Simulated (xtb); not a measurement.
**C2H6NSSi (SMILES CC(=S)[SiH2][NH]): GFN1-xTB**

What is the energy change on altering one bond length of C2H6NSSi at GFN1-xTB? 

The calculation is run with xtb 6.7.1.

16 further runs of the same task are left out: 16 set aside as unsound or not needed.

## (1) The molecule

C2H6NSSi has 11 atoms, charge 0, and is taken as a doublet. As SMILES, `CC(=S)[SiH2][NH]`. The coordinates come from a GFN2-xTB relaxation. This is one conformer, not always the lowest.

Bond lengths: C1–C2 1.471 Å, C2–S3 1.596 Å, C2–Si4 1.982 Å, Si4–N5 1.648 Å, C1–H6 1.089 Å, C1–H7 1.090 Å, C1–H8 1.092 Å, Si4–H9 1.453 Å, Si4–H10 1.473 Å, N5–H11 1.008 Å. Some angles: C1–C2–S3 126.4°, C1–C2–Si4 115.9°, S3–C2–Si4 117.5°, C2–Si4–N5 95.5°, C2–C1–H6 110.8°, C2–C1–H7 111.9°, C2–C1–H8 108.0°, C2–Si4–H9 105.6°, C2–Si4–H10 99.1°, N5–Si4–H9 112.1°.

## (2) Energy and gradient at GFN1-xTB

The input, input.xyz:

```xyz
11

C     -0.70381    -0.23368     1.32309
C     -0.12563     0.76685     0.41349
S      0.33903     2.24343     0.80328
Si     0.26032     0.14269    -1.42764
N      1.61570    -0.70474    -1.02653
H     -1.48313    -0.80709     0.82290
H     -1.09797     0.22238     2.23162
H      0.08739    -0.93298     1.60192
H      0.56975     1.34073    -2.18938
H     -1.07626    -0.35907    -1.78850
H      1.61460    -1.67852    -0.76426
```

Run with:

```
$ xtb --grad --json --gfn 1 --uhf 1 -- input.xyz | tee run.log
```

What it wrote:

```text
* xtb version 6.7.1
   ID    Z sym.   atoms
    1    6 C      1, 2
    2   16 S      3
    3   14 Si     4
    4    7 N      5
    5    1 H      6-11

           -------------------------------------------------
          |                Calculation Setup                |
           -------------------------------------------------

          program call               : xtb --grad --json --gfn 1 --uhf 1 -- input.xyz
          coordinate file            : input.xyz
          omp threads                :                     1

           -------------------------------------------------
          |                 G F N 1 - x T B                 |
           -------------------------------------------------

      * Hamiltonian:
        H0-scaling (s, p, d)           1.850000    2.250000    2.000000
        zeta-weighting                 0.000000
      * Dispersion:
        s8                             2.400000
        a1                             0.630000
        a2                             5.000000
        s9                             0.000000
      * Repulsion:
        kExp                           1.500000
        rExp                           1.000000
      * Coulomb:
        alpha                          2.000000
        third order                    atomic
        anisotropic                    false
      * Halogen bond correction:
        rad-scale                      1.300000
        damping                        0.440000

          ...................................................
          :                      SETUP                      :
          :.................................................:
          :  # basis functions                  44          :
          :  # atomic orbitals                  42          :
          :  # shells                           24          :
          :  # electrons                        29          :
          :  # halogen bonds                     0          :
          :  max. iterations                   250          :
          :  Hamiltonian                  GFN1-xTB          :
          :  restarted?                      false          :
          :  GBSA solvation                  false          :
          :  PC potential                    false          :
          :  electronic temp.          300.0000000     K    :
          :  accuracy                    1.0000000          :
          :  -> integral cutoff          0.2500000E+02      :
          :  -> integral neglect         0.1000000E-07      :
          :  -> SCF convergence          0.1000000E-05 Eh   :
          :  -> wf. convergence          0.2000000E-04 e    :
          :  Broyden damping             0.4000000          :
          :  net charge                          0          :
          :  unpaired electrons                  1          :
          ...................................................

 iter      E             dE          RMSdq      gap      omega  full diag
   1    -16.2244188 -0.162244E+02  0.738E+00    2.03       0.0  T
   2    -16.1669474  0.574714E-01  0.464E+00    1.02       1.0  T
   3    -15.9917315  0.175216E+00  0.524E+00    1.62       1.0  T
   4    -16.2213221 -0.229591E+00  0.237E+00    2.03       1.0  T
   5    -16.2687182 -0.473961E-01  0.138E+00    1.75       1.0  T
   6    -16.2983607 -0.296426E-01  0.582E-01    1.52       1.0  T
   7    -16.2998997 -0.153892E-02  0.492E-01    1.66       1.0  T
   8    -16.3043033 -0.440360E-02  0.999E-02    1.58       1.0  T
   9    -16.3043831 -0.798700E-04  0.751E-02    1.60       1.0  T
  10    -16.3044888 -0.105674E-03  0.462E-03    1.59       6.5  T
  11    -16.3044891 -0.307266E-06  0.301E-03    1.59      10.0  T
  12    -16.3044893 -0.149625E-06  0.483E-04    1.59      62.4  T
  13    -16.3044893 -0.170342E-08  0.324E-04    1.59      93.1  T
  14    -16.3044893 -0.206724E-08  0.260E-05    1.59    1159.3  T
  15    -16.3044893 -0.143636E-10  0.353E-06    1.59    8548.1  T

   *** convergence criteria satisfied after 15 iterations ***

         #    Occupation            Energy/Eh            Energy/eV
      -------------------------------------------------------------
         1        2.0000           -0.8818975             -23.9977
       ...           ...                  ...                  ...
         9        2.0000           -0.4954711             -13.4825
        10        2.0000           -0.4748160             -12.9204
        11        2.0000           -0.4711283             -12.8201
        12        2.0000           -0.4523280             -12.3085
        13        2.0000           -0.4112674             -11.1912
        14        2.0000           -0.4085896             -11.1183
        15        1.0000           -0.3813978             -10.3784 (HOMO)
        16                         -0.3228950              -8.7864 (LUMO)
        17                         -0.1799350              -4.8963
        18                         -0.1618513              -4.4042
        19                         -0.1461372              -3.9766
        20                         -0.1283940              -3.4938
       ...                                ...                  ...
        42                          1.5815212              43.0354
      -------------------------------------------------------------
                  HL-Gap            0.0585028 Eh            1.5919 eV
             Fermi-level           -0.3735563 Eh          -10.1650 eV

 SCC (total)                   0 d,  0 h,  0 min,  0.013 sec
 SCC setup                      ...        0 min,  0.000 sec (  0.821%)
 Dispersion                     ...        0 min,  0.000 sec (  0.292%)
 classical contributions        ...        0 min,  0.000 sec (  0.120%)
 integral evaluation            ...        0 min,  0.003 sec ( 22.699%)
 iterations                     ...        0 min,  0.004 sec ( 34.069%)
 molecular gradient             ...        0 min,  0.005 sec ( 40.864%)
 printout                       ...        0 min,  0.000 sec (  1.066%)

         :::::::::::::::::::::::::::::::::::::::::::::::::::::
         ::                     SUMMARY                     ::
         :::::::::::::::::::::::::::::::::::::::::::::::::::::
         :: total energy             -16.138165300971 Eh    ::
         :: gradient norm              0.037041593126 Eh/a0 ::
         :: HOMO-LUMO gap              1.591941904744 eV    ::
         ::.................................................::
         :: SCC energy               -16.304489266269 Eh    ::
         :: -> electrostatic           0.026989559306 Eh    ::
         :: repulsion energy           0.171018649847 Eh    ::
         :: dispersion energy         -0.004694684549 Eh    ::
         :: halogen bond corr.         0.000000000000 Eh    ::
         :: add. restraining           0.000000000000 Eh    ::
         :: total charge               0.000000000010 e     ::
         :::::::::::::::::::::::::::::::::::::::::::::::::::::

           -------------------------------------------------
          |                Property Printout                |
           -------------------------------------------------

    * Orbital Energies and Occupations

         #    Occupation            Energy/Eh            Energy/eV
      -------------------------------------------------------------
         1        2.0000           -0.8818975             -23.9977
       ...           ...                  ...                  ...
         3        2.0000           -0.6708728             -18.2554
         4        2.0000           -0.6151874             -16.7401
         5        2.0000           -0.5843367             -15.9006
         6        2.0000           -0.5575898             -15.1728
         7        2.0000           -0.5521017             -15.0235
         8        2.0000           -0.5273804             -14.3508
         9        2.0000           -0.4954711             -13.4825
        10        2.0000           -0.4748160             -12.9204
        11        2.0000           -0.4711283             -12.8201
        12        2.0000           -0.4523280             -12.3085
        13        2.0000           -0.4112674             -11.1912
        14        2.0000           -0.4085896             -11.1183
        15        1.0000           -0.3813978             -10.3784 (HOMO)
        16                         -0.3228950              -8.7864 (LUMO)
        17                         -0.1799350              -4.8963
        18                         -0.1618513              -4.4042
        19                         -0.1461372              -3.9766
        20                         -0.1283940              -3.4938
        21                         -0.0966640              -2.6304
        22                         -0.0872467              -2.3741
        23                         -0.0728254              -1.9817
        24                         -0.0621562              -1.6914
        25                         -0.0533613              -1.4520
        26                         -0.0514823              -1.4009
       ...                                ...                  ...
        42                          1.5815212              43.0354
      -------------------------------------------------------------
                  HL-Gap            0.0585028 Eh            1.5919 eV
             Fermi-level           -0.3735563 Eh          -10.1650 eV

  Mulliken/CM5 charges         n(s)   n(p)   n(d)
     1C    -0.08522 -0.22459   1.015  3.071  0.000
     2C     0.12613  0.16187   1.166  2.708  0.000
     3S    -0.07598 -0.09664   1.922  4.150  0.004
     4Si    0.26080  0.09453   1.177  1.776  0.786
     5N    -0.46358 -0.70530   1.514  3.950  0.000
     6H     0.05260  0.10666   0.947  0.000  0.000
     7H     0.04586  0.09898   0.954  0.000  0.000
     8H     0.06815  0.12255   0.932  0.000  0.000
     9H    -0.06249  0.02899   1.062  0.000  0.000
    10H    -0.07579  0.00973   1.076  0.000  0.000
    11H     0.20952  0.40322   0.790  0.000  0.000

Wiberg/Mayer (AO) data.
largest (>0.10) Wiberg bond orders for each atom

 ---------------------------------------------------------------------------
     #   Z sym  total        # sym  WBO       # sym  WBO       # sym  WBO
 ---------------------------------------------------------------------------
     1   6 C    3.995 --     2 C    1.038     7 H    0.972     6 H    0.964
                             8 H    0.945
     2   6 C    3.821 --     3 S    1.874     1 C    1.038     4 Si   0.735
                             5 N    0.129
     3  16 S    2.361 --     2 C    1.874     5 N    0.235     4 Si   0.138
     4  14 Si   4.603 --     5 N    1.793     9 H    0.938    10 H    0.914
                             2 C    0.735     3 S    0.138
     5   7 N    3.141 --     4 Si   1.793    11 H    0.906     3 S    0.235
                             2 C    0.129
     6   1 H    1.007 --     1 C    0.964
     7   1 H    1.009 --     1 C    0.972
     8   1 H    1.007 --     1 C    0.945
     9   1 H    0.992 --     4 Si   0.938
    10   1 H    0.990 --     4 Si   0.914
    11   1 H    0.959 --     5 N    0.906
 ---------------------------------------------------------------------------

Topologies differ in total number of bonds
Writing topology from bond orders to xtbtopo.mol

 dipole moment from electron density (au)
     X       Y       Z
  -1.2220  -0.5718   0.8170  total (Debye):    4.009

           -------------------------------------------------
          | TOTAL ENERGY              -16.138165300971 Eh   |
          | GRADIENT NORM               0.037041593126 Eh/α |
          | HOMO-LUMO GAP               1.591941904744 eV   |
           -------------------------------------------------

------------------------------------------------------------------------
------------------------------------------------------------------------
 total:
 * wall-time:     0 d,  0 h,  0 min,  0.020 sec
 *  cpu-time:     0 d,  0 h,  0 min,  0.020 sec
 * ratio c/w:     1.000 speedup
 SCF:
 * wall-time:     0 d,  0 h,  0 min,  0.013 sec
 *  cpu-time:     0 d,  0 h,  0 min,  0.013 sec
 * ratio c/w:     1.000 speedup
```

Standard error:

```text
normal termination of xtb
```

Wall time 0.043 s (1 thread of Intel Xeon Platinum 8488C (Sapphire Rapids), shared host).

(Continued in part 2 of 2.)
